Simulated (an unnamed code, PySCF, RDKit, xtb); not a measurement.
# CHBeGeO+: a search for the lowest isomer

Task: start from the formula CHBeGeO+ (charge +1), draw up candidate structures, narrow them down in stages, and characterise the one that lies lowest at 298.15 K.

The funnel: GFN2-xTB relaxations, single points with a density functional, relaxations at r2SCAN-D4/def2-TZVP, harmonic vibrations, and a last energy at a higher level. All values are calculated.

4 further runs of the same task are left out: 4 set aside as unsound or not needed.

## (1) Drawing up candidates

A program enumerates the bonding patterns with one Lewis structure each (two rings at most, one unusual centre or charged pair), with their diastereomers. O–O, O–halogen and N–halogen bonds and N–N–N chains are not drawn. That gives 36 candidates.

c017 [O]1[Be-]2[GeH+][C+]12; c065 [Be]1[C+]2[O][Ge@H]12; c115 [Ge]=[C]1[Be][OH+]1 (triplet); c130 [BeH-]1[C]2=[Ge+][O+]12; c155 [OH+]1[Be-]2[Ge+]=[C]12; c173 [Be]1[CH+][O][Ge]1 (triplet); c182 [Be]1[C@@H]2[Ge][O+]12 (triplet); c216 [BeH][O][Ge]#[C+]; c223 [Be]1[O][C+]=[GeH]1; c231 [Be]1[C@@H]2[O][Ge+]12; c272 [BeH][C]1=[Ge+][O]1; c275 [O]=[Ge]1[Be][CH+]1; c303 [CH+]1[Be-]2[O][Ge+]12; c330 [CH+]=[Ge]1[Be][O]1; c367 [Be]1[CH]=[Ge+][O]1; c394 O=[C+][Be][GeH]; c414 O=[C]1[Be][GeH+]1; c465 [Be]1[C]2=[GeH][O+]12; c474 [OH][Ge]1=[C+][Be]1; c527 [BeH][O][C]#[Ge+]; c569 [Be]1[C@@H]2[Ge][O+]12; c590 O[C]1=[Ge+][Be]1; c603 [OH][Be-]1[C+]=[Ge+]1; c609 [GeH+]=[C]1[Be][O]1; c612 [Ge]=[C]1[Be][OH+]1; c673 [Be]1[O+]2[CH]=[Ge]12; c712 [Be]1[C+]=[GeH][O]1; c721 [OH][Be][C]#[Ge+]; c742 [BeH][Ge]1=[C+][O]1; c780 [BeH][Ge+]=[C]=O; c798 [Be]1[CH+][O][Ge]1; c808 [Be]1[O][CH]=[Ge+]1; c823 [BeH-]1[C]2=[O+][Ge+]12; c844 O=[C+][Be][GeH] (triplet); c899 [BeH][C+]=[Ge]=[O]; c962 [C+]#[Ge][Be][OH].

Candidates are built by distance geometry, with a force field where one applies, in up to four conformers (letters a to d). 6 starts with atoms placed at random are added, to find patterns that the rules miss.

## (2) First filter: tight binding

All 42 starts are relaxed the same way. One of them, c330a (enumerated, embedded by distance geometry and UFF), in full:

start.xyz reads:

```xyz
5
c330a
C     -0.831797    -0.649658     2.457079
Be     2.663958    -0.999079     3.045771
Ge     0.703577    -1.447967     2.387381
O      1.713320    -1.133189     1.511016
H     -1.431943    -1.310079     1.878726
```

Started as:

```sh
$ xtb start.xyz --gfn 2 --opt --chrg 1
```

What it wrote (excerpt; [...] marks lines left out):

```text
* xtb version 6.7.1
[...]
          :  # basis functions                  23          :
[...]
          :  # electrons                        16          :
[...]
          :  Hamiltonian                  GFN2-xTB          :
[...]
          :  net charge                          1          :
          :  unpaired electrons                  0          :
[...]
   *** convergence criteria satisfied after 116 iterations ***
[...]
   *** GEOMETRY OPTIMIZATION CONVERGED AFTER 38 ITERATIONS ***
[...]
   *** convergence criteria satisfied after 4 iterations ***
[...]
         ::                     SUMMARY                     ::
         :::::::::::::::::::::::::::::::::::::::::::::::::::::
         :: total energy              -8.767848272425 Eh    ::
         :: gradient norm              0.000746793720 Eh/a0 ::
         :: HOMO-LUMO gap              0.156796836513 eV    ::
         ::.................................................::
         :: SCC energy                -8.838406033040 Eh    ::
         :: -> isotropic ES            0.042196742373 Eh    ::
         :: -> anisotropic ES         -0.006554164252 Eh    ::
         :: -> anisotropic XC         -0.000683998629 Eh    ::
         :: -> dispersion             -0.002404966655 Eh    ::
         :: repulsion energy           0.070557760615 Eh    ::
         :: add. restraining           0.000000000000 Eh    ::
         :: total charge               1.000000000000 e     ::
         :::::::::::::::::::::::::::::::::::::::::::::::::::::
[...]
         8        1.9080           -0.5711180             -15.5409 (HOMO)
         9        0.0919           -0.5653558             -15.3841 (LUMO)
[...]
     #   Z          covCN         q      C6AA      α(0)
     1   6 C        1.825    -0.066    32.978     9.278
     2   4 Be       0.742     0.717    56.399    22.404
     3  32 Ge       1.655     0.454   244.898    32.733
     4   8 O        1.473    -0.310    19.342     5.929
     5   1 H        0.924     0.205     1.073     1.620
[...]
     #   Z sym  total        # sym  WBO       # sym  WBO       # sym  WBO
 ---------------------------------------------------------------------------
     1   6 C    2.833 --     3 Ge   1.873     5 H    0.882
     2   4 Be   1.946 --     4 O    1.859
     3  32 Ge   2.719 --     1 C    1.873     4 O    0.706
     4   8 O    2.629 --     2 Be   1.859     3 Ge   0.706
     5   1 H    0.955 --     1 C    0.882
 ---------------------------------------------------------------------------
[...]
molecular dipole:
                 x           y           z       tot (Debye)
 q only:        2.961      -2.181       4.490
   full:        4.557      -2.457       4.683      17.742
molecular quadrupole (traceless):
[...]
          | TOTAL ENERGY               -8.767848272425 Eh   |
          | GRADIENT NORM               0.000746793720 Eh/α |
          | HOMO-LUMO GAP               0.156796836513 eV   |
           -------------------------------------------------
[...]
```

## (3) The minima found

39 of the 42 relaxations converged; 14 ended on a minimum already found. 25 distinct structures remain, the lowest 22 here:

```
label             start            SMILES after     spin  energy (kcal/mol)           note
c130a             drawn   [BeH]1[C]2[Ge][O]12 ‡  singlet                0.0               
c527a             drawn       [BeH][O][C][Ge] ‡  singlet                3.2               
c367a             drawn  [Be]1[C@@H]2[Ge][O+]12  singlet                5.2  bonds changed
c823a             drawn     [BeH][C]1[O][Ge]1 ‡  singlet               10.5  bonds changed
c017a             drawn       [Be][O][CH][Ge] ‡  singlet               12.5  bonds changed
c394a  drawn and random     [Ge][C]1[BeH][O]1 ‡  singlet               15.0  bonds changed
 c556  random and drawn     [BeH]1[O][C][Ge]1 ‡  singlet               15.8               
c808a             drawn   [O]1[Be]2[Ge][CH]12 ‡  singlet               27.9  bonds changed
c231a             drawn     [Be]1[CH][O][Ge]1 ‡  singlet               28.4  bonds changed
c780a             drawn       [BeH][Ge][C][O] ‡  singlet               29.8               
 c657            random     [Be][C]1[OH][Ge]1 ‡  singlet               41.6               
c712a             drawn     [GeH][C]1[Be][O]1 ‡  singlet               42.6  bonds changed
c612a  drawn and random     [Ge]=[C]1[Be][OH+]1  singlet               42.9               
c182a             drawn     [Be]1[CH][O][Ge]1 ‡  triplet               44.4  bonds changed
c844a             drawn     [BeH]1[C][O][Ge]1 ‡  triplet               48.9  bonds changed
c603a  drawn and random       [OH][Be][C][Ge] ‡  singlet               49.7  bonds changed
c590a             drawn        O[C]1=[Ge+][Be]1  singlet               53.8               
c330a             drawn       [Be][O][Ge][CH] ‡  singlet               56.3  bonds changed
c414a             drawn       O=[C]1[Be][GeH+]1  singlet               57.7               
c899a             drawn       [Be][CH][Ge][O] ‡  singlet               58.7  bonds changed
c223a             drawn     [Be]1[O][C][GeH]1 ‡  singlet               62.2               
c474a             drawn       [Be][C][Ge][OH] ‡  singlet               66.0  bonds changed
```

‡ marks the bonded skeleton alone, with all bonds drawn single: no Lewis structure was assigned that passes a check against the bond lengths.

GFN2-xTB has no spin polarisation, so it can't rank spin states and is rough for open shells.

## (4) Second filter: single points

A choice of the minima (the low ones first, few conformers of a pattern, up to a cap) and the lowest that fell apart get a single point at r2SCAN-D4/def2-SVP on the tight-binding geometry, and one at HF/STO-3G for comparison. The lowest singlets are also tried as triplets at the same geometry (label ending in t). The first, c130a:

input.yaml reads:

```yaml
basis:
  gaussian:
    orbitals: def2-SVP
crystal:
  periodic: [false, false, false]
  atoms:
    - {symbol: C, position_ang: [1.133216, -0.710471, 1.612487]}
    - {symbol: Be, position_ang: [-0.461784, -0.892333, 2.233359]}
    - {symbol: Ge, position_ang: [2.894901, -1.475310, 2.200592]}
    - {symbol: O, position_ang: [1.000070, -1.466206, 2.632784]}
    - {symbol: H, position_ang: [-1.689451, -0.901321, 2.561773]}
total_charge: 1
hamiltonian:
  xc: r2scan
  dispersion: d4
scf:
  lower_state_search: off
```

Started as:

```sh
$ dft run input.yaml --threads 2 --pin off --max-ram 4350MiB --events-out events.jsonl --progress --plain --runs-dir runs
```

What it wrote (excerpt; [...] marks lines left out):

```text
Warning: RAYON_NUM_THREADS=2 ignored (pool sized by the plan → 2); use --threads N
Functional definition: r2SCAN
  name "r2SCAN"
[...]
844 factors; their error is unknown
[...]
mean field -59996.87464131 eV, -2204.8444757257 hartree, gradient 8.5e-6 eV, S^2 0.000000; 0 other end points of the search recorded, 0 dependent functions left out
reference -59996.87465491 eV, -2204.8444762255 hartree; 25, 25 occupied and 49, 49 virtual orbitals, 844 factors
Total energy: -59996.89572821 eV, -2204.8452506551 hartree
Checks for a lower state left out: stability, starts, cluster_reference, orbital_swaps, neighbouring_geometries, increment
```

It took 1.9 s on 2 threads of Intel Xeon at 2.50GHz (Skylake/Cascade Lake), shared host.

Relative energies in kcal/mol, each column from its lowest structure that stays in one piece:

| label | SMILES | spin | GFN2-xTB | HF/STO-3G | r2SCAN-D4/def2-SVP |
| --- | --- | --- | --- | --- | --- |
| c808a | [O]1[Be]2[Ge][CH]12 ‡ | singlet | 27.9 | 10.4 | 0.0 |
| c367a | [Be]1[C@@H]2[Ge][O+]12 | singlet | 5.2 | 0.0 | 1.5 |
| c823a | [BeH][C]1[O][Ge]1 ‡ | singlet | 10.5 | 5.7 | 4.4 |
| c780a | [BeH][Ge][C][O] ‡ | singlet | 29.8 | 6.1 | 8.5 |
| c527a | [BeH][O][C][Ge] ‡ | singlet | 3.2 | 11.6 | 12.8 |
| c017a | [Be][O][CH][Ge] ‡ | singlet | 12.5 | 39.6 | 17.9 |
| c394a | [Ge][C]1[BeH][O]1 ‡ | singlet | 15.0 | 22.6 | 18.6 |
| c231a | [Be]1[CH][O][Ge]1 ‡ | singlet | 28.4 | 43.3 | 22.8 |
| c130a | [BeH]1[C]2[Ge][O]12 ‡ | singlet | 0.0 | 11.2 | 27.5 |
| c808at | [O]1[Be]2[Ge][CH]12 ‡ | triplet | – | – | 28.4 |
| c182a | [Be]1[CH][O][Ge]1 ‡ | triplet | 44.4 | 27.5 | 28.6 |
| c823at | [BeH][C]1[O][Ge]1 ‡ | triplet | – | – | 32.9 |
| c556 | [BeH]1[O][C][Ge]1 ‡ | singlet | 15.8 | 36.6 | 44.3 |
| c844a | [BeH]1[C][O][Ge]1 ‡ | triplet | 48.9 | 42.0 | 52.0 |
| c367at | [Be]1[C@@H]2[Ge][O+]12 | triplet | – | – | 58.9 |

‡ marks the bonded skeleton alone, with all bonds drawn single: no Lewis structure was assigned that passes a check against the bond lengths.

## (5) Refinement at r2SCAN-D4/def2-TZVP

6 candidates are relaxed at r2SCAN-D4/def2-TZVP (chosen among the lowest in one piece). The first, c808a:

input.yaml reads:

```yaml
crystal:
  periodic: [false, false, false]
  atoms:
    - symbol: C
      position_ang: [0.684136, -0.791131, 2.648554]
    - symbol: Be
      position_ang: [-0.406661, -2.009522, 1.739440]
    - symbol: Ge
      position_ang: [0.729363, -0.226723, 0.807128]
    - symbol: O
      position_ang: [0.954570, -2.064169, 2.379184]
    - symbol: H
      position_ang: [0.896724, -0.481127, 3.675368]
basis:
  gaussian:
    orbitals: def2-TZVP
total_charge: 1
hamiltonian:
  xc: r2scan
  dispersion: d4
scf:
  lower_state_search: off
relax:
  f_tol: 0.003
```

Started as:

```sh
$ dft run input.yaml --threads 2 --pin off --max-ram 4350MiB --events-out events.jsonl --progress --plain --runs-dir runs
```

What it wrote (excerpt; [...] marks lines left out):

```text
Warning: RAYON_NUM_THREADS=2 ignored (pool sized by the plan → 2); use --threads N
[...]
[... 2 set-up lines as earlier in the session ...]
[...]
874 factors; their error is unknown
[...]
mean field -60009.42478975 eV, -2205.3056851741 hartree, gradient 4.3e-6 eV, S^2 0.000000; 0 other end points of the search recorded, 0 dependent functions left out
[...]
reference -60009.42480263 eV, -2205.3056856477 hartree; 25, 25 occupied and 110, 110 virtual orbitals, 874 factors
relax step   1: F+E_penalty+E_count = -60009.44428917 eV  Δ(F+E_penalty+E_count) = +0.000e0 eV  max|allowed force component| = 1.865e0 eV/Å  Δτ_max = 0.0000 Å  (21 SCF iters, accepted)
[...]
relax step   3: F+E_penalty+E_count = -60009.61362501 eV  Δ(F+E_penalty+E_count) = -1.969e-2 eV  max|allowed force component| = 3.555e-1 eV/Å  Δτ_max = 0.0271 Å  (24 SCF iters, accepted)
[...]
relax step   9: F+E_penalty+E_count = -60009.62518981 eV  Δ(F+E_penalty+E_count) = -1.323e-5 eV  max|allowed force component| = 6.622e-3 eV/Å  Δτ_max = 0.0011 Å  (25 SCF iters, accepted)
[...]
relax step  10: F+E_penalty+E_count = -60009.62519200 eV  Δ(F+E_penalty+E_count) = -2.194e-6 eV  max|allowed force component| = 2.646e-3 eV/Å  Δτ_max = 0.0007 Å  (25 SCF iters, accepted)
Total energy: -60009.62520466 eV, -2205.3130502863 hartree
Atom 0 at     0.762703    -0.822972     2.637539 Å, force     0.002646     0.001652    -0.000771 eV/Å
Atom 1 at    -0.334012    -1.998849     1.664696 Å, force     0.000233     0.000926    -0.000324 eV/Å
Atom 2 at     0.650184    -0.154562     0.799334 Å, force    -0.001111    -0.001292     0.000154 eV/Å
Atom 3 at     0.876934    -2.158971     2.498101 Å, force    -0.000381    -0.000241     0.000230 eV/Å
Atom 4 at     0.902324    -0.437318     3.650004 Å, force    -0.001387    -0.001045     0.000711 eV/Å
Dipole moment:    -0.649619    -0.372399     0.216904 e Å
Checks for a lower state left out: stability, starts, cluster_reference, orbital_swaps, neighbouring_geometries, increment
```

Wall time 44 s (2 threads of Intel Xeon at 2.50GHz (Skylake/Cascade Lake), shared host).

Energy change by step (eV): 0.0000, -0.1496, -0.1693, -0.1660, -0.1797, -0.1807, -0.1808, -0.1809, -0.1809, -0.1809.

After the run. Bond lengths: C1–Ge3 1.959 Å, Be2–Ge3 2.262 Å, C1–O4 1.348 Å, Be2–O4 1.479 Å, C1–H5 1.092 Å. Angles: C1–Ge3–Be2 52.3°, Ge3–C1–O4 104.2°, Ge3–Be2–O4 87.0°, C1–O4–Be2 83.2°, Ge3–C1–H5 139.2°, O4–C1–H5 115.8°.

## (6) The relaxed candidates

```
label     spin  r2SCAN-D4/def2-SVP (kcal/mol)  r2SCAN-D4/def2-TZVP, relaxed (kcal/mol)     time                               note
c367a  singlet                            1.5                                      0.0     35 s  rearranged to [Be]1[CH][Ge][O]1 ‡
c808a  singlet                            0.0                                      3.5     44 s                                   
c823a  singlet                            4.4                                     15.1     33 s                                   
c780a  singlet                            8.5                                     15.9     39 s                                   
c527a  singlet                           12.8                                     22.9  2.2 min                                   
c017a  singlet                           17.9                                     28.3     54 s
```

‡ marks the bonded skeleton alone, with all bonds drawn single: no Lewis structure was assigned that passes a check against the bond lengths.

c367a: Bond lengths: C1–Be2 1.635 Å, C1–Ge3 1.962 Å, Be2–O4 1.468 Å, Ge3–O4 1.909 Å, C1–H5 1.095 Å. Angles: C1–Be2–O4 72.3°, Be2–C1–Ge3 98.0°, C1–Ge3–O4 56.6°, Be2–O4–Ge3 106.8°, Be2–C1–H5 119.9°, Ge3–C1–H5 117.5°.

c808a: Bond lengths: C1–Ge3 1.959 Å, Be2–Ge3 2.262 Å, C1–O4 1.348 Å, Be2–O4 1.479 Å, C1–H5 1.092 Å. Angles: C1–Ge3–Be2 52.3°, Ge3–C1–O4 104.2°, Ge3–Be2–O4 87.0°, C1–O4–Be2 83.2°, Ge3–C1–H5 139.2°, O4–C1–H5 115.8°.

c823a: Bond lengths: C1–Be2 1.774 Å, C1–Ge3 2.016 Å, C1–O4 1.258 Å, Ge3–O4 1.973 Å, Be2–H5 1.316 Å. Angles: Be2–C1–Ge3 159.8°, Be2–C1–O4 130.4°, Ge3–C1–O4 69.8°, C1–Ge3–O4 36.7°, C1–O4–Ge3 73.5°, C1–Be2–H5 174.5°.

c780a: Bond lengths: C1–Ge3 2.048 Å, Be2–Ge3 2.402 Å, C1–O4 1.128 Å, Be2–H5 1.322 Å. Angles: C1–Ge3–Be2 83.7°, Ge3–C1–O4 173.3°, Ge3–Be2–H5 177.2°.

## (7) Vibrations and thermal terms

The lowest few in one piece go on as finalists (c780a, c527a, c017a drop out). Harmonic vibrations at r2SCAN-D4/def2-TZVP test each finalist and give the zero-point energy and the thermal terms. The first, c367a:

input.yaml reads:

```yaml
crystal:
  periodic: [false, false, false]
  atoms:
    - symbol: C
      position_ang: [0.903059, -0.506357, 2.055057]
    - symbol: Be
      position_ang: [-0.688416, -0.831701, 1.866680]
    - symbol: Ge
      position_ang: [1.191301, -1.509644, 3.715826]
    - symbol: O
      position_ang: [-0.039719, -2.051738, 2.361714]
    - symbol: H
      position_ang: [1.598272, -0.684802, 1.228737]
basis:
  gaussian: {orbitals: def2-TZVP}
total_charge: 1
hamiltonian: {xc: {name: r2SCAN}, dispersion: d4}
scf: {lower_state_search: "off"}
phonons: {}
```

Started as:

```sh
$ dft run input.yaml --threads 2 --pin off --max-ram 4350MiB --events-out events.jsonl --progress --plain --runs-dir runs
```

What it wrote (excerpt; [...] marks lines left out):

```text
Warning: RAYON_NUM_THREADS=2 ignored (pool sized by the plan → 2); use --threads N
[... 2 set-up lines as earlier in the session ...]
[...]
874 factors; their error is unknown
[...]
mean field -60009.75596107 eV, -2205.3178554958 hartree, gradient 9.3e-6 eV, S^2 0.000000; 0 other end points of the search recorded, 0 dependent functions left out
[...]
reference -60009.75597622 eV, -2205.3178560525 hartree; 25, 25 occupied and 110, 110 virtual orbitals, 874 factors
[...]
874 factors; their error is unknown
mean field -60009.75585931 eV, -2205.3178517563 hartree, gradient 3.8e-6 eV, S^2 0.000000; 0 other end points of the search recorded, 0 dependent functions left out
[...]
reference -60009.75587445 eV, -2205.3178523127 hartree; 25, 25 occupied and 110, 110 virtual orbitals, 874 factors
[...]
874 factors; their error is unknown
[...]
reference -60009.75591223 eV, -2205.3178537010 hartree; 25, 25 occupied and 110, 110 virtual orbitals, 874 factors
Total energy: -60009.77710043 eV, -2205.3186323530 hartree
Atom 0 at     0.903059    -0.506357     2.055057 Å, force    -0.001437    -0.000350    -0.000255 eV/Å
Atom 1 at    -0.688416    -0.831701     1.866680 Å, force     0.001420    -0.000874     0.001307 eV/Å
Atom 2 at     1.191301    -1.509644     3.715826 Å, force     0.000827     0.001139    -0.000864 eV/Å
Atom 3 at    -0.039719    -2.051738     2.361714 Å, force    -0.001924     0.000180    -0.001255 eV/Å
Atom 4 at     1.598272    -0.684802     1.228737 Å, force     0.001114    -0.000095     0.001067 eV/Å
Dipole moment:    -0.764596     0.478700    -0.552215 e Å
Vibrations: 291.78 316.54 507.63 628.13 839.49 895.41 980.28 1120.30 3100.89 cm⁻¹, zero-point energy 0.538119 eV
Checks for a lower state left out: stability, starts, cluster_reference, orbital_swaps, neighbouring_geometries, increment
```

It took 1.8 min on 2 threads of Intel Xeon at 2.50GHz (Skylake/Cascade Lake), shared host.

## (8) Thermal terms of the finalists

At 298.15 K and 1 atm, ideal gas, rigid rotor and harmonic oscillator:

```csv
label,SMILES,spin,point group,lowest mode (cm⁻¹),zero-point (kcal/mol),G − E (kcal/mol)
c367a,[Be]1[CH][Ge][O]1 ‡,singlet,C1,292,12.4,-5.3
c808a,[O]1[Be]2[Ge][CH]12 ‡,singlet,C1,219,13.0,-4.8
c823a,[BeH][C]1[O][Ge]1 ‡,singlet,Cs,155,9.8,-8.2
```

Chiral structures get −RT ln 2 for their mirror image.

‡ marks the bonded skeleton alone, with all bonds drawn single: no Lewis structure was assigned that passes a check against the bond lengths.

## (9) Last filter: a higher level

Single points at CCSD(T)/def2-TZVPP on the refined geometries decide the order.

c367a, CCSD(T)/def2-TZVPP:

input.yaml reads:

```yaml
basis:
  gaussian:
    orbitals: def2-TZVPP
crystal:
  periodic: [false, false, false]
  atoms:
    - {symbol: C, position_ang: [0.903059, -0.506357, 2.055057]}
    - {symbol: Be, position_ang: [-0.688416, -0.831701, 1.866680]}
    - {symbol: Ge, position_ang: [1.191301, -1.509644, 3.715826]}
    - {symbol: O, position_ang: [-0.039719, -2.051738, 2.361714]}
    - {symbol: H, position_ang: [1.598272, -0.684802, 1.228737]}
correlation:
  method: ccsd_t
  frozen_orbitals: {Be: 0, H: 0, Ge: 9, O: 1, C: 1}
total_charge: 1
```

Started as:

```sh
$ dft run input.yaml --threads 2 --pin off --max-ram 4350MiB --events-out events.jsonl --progress --plain --runs-dir runs
```

What it wrote (excerpt; [...] marks lines left out):

```text
Warning: RAYON_NUM_THREADS=2 ignored (pool sized by the plan → 2); use --threads N
Functional definition: HF
  name "HF"
[...]
953 factors; integrals over basis functions are off by at most 7.5e-4 eV
[...]
mean field -59948.02534153 eV, -2203.0492970704 hartree, gradient 2.7e-6 eV, S^2 0.000000; 0 other end points of the search recorded, 0 dependent functions left out
11 core orbitals not correlated: weight in the atoms' cores, before any rotation towards them, 1.000 or more for the frozen orbitals, at most 0.000 for the correlated occupied ones
reference -59948.02534153 eV, -2203.0492970704 hartree; 14, 14 occupied and 118, 118 virtual orbitals, 953 factors
second order -18.13110731 eV of doubles, -0.00000000 eV of singles
cycle   1  -17.55225503 eV  change    5.8e-1 eV  update   1.4e-1
[...]
cycle  11  -18.33695429 eV  change   -3.8e-6 eV  update   2.3e-5
perturbative correction -0.88039588 eV, -0.0323539520 hartree
Total energy: -59967.24269171 eV, -2203.7555216632 hartree
```

Wall time 36 s (2 threads of Intel Xeon at 2.50GHz (Skylake/Cascade Lake), shared host); peak memory 0.93 GiB.

(Part 1 of 2 ends here.)
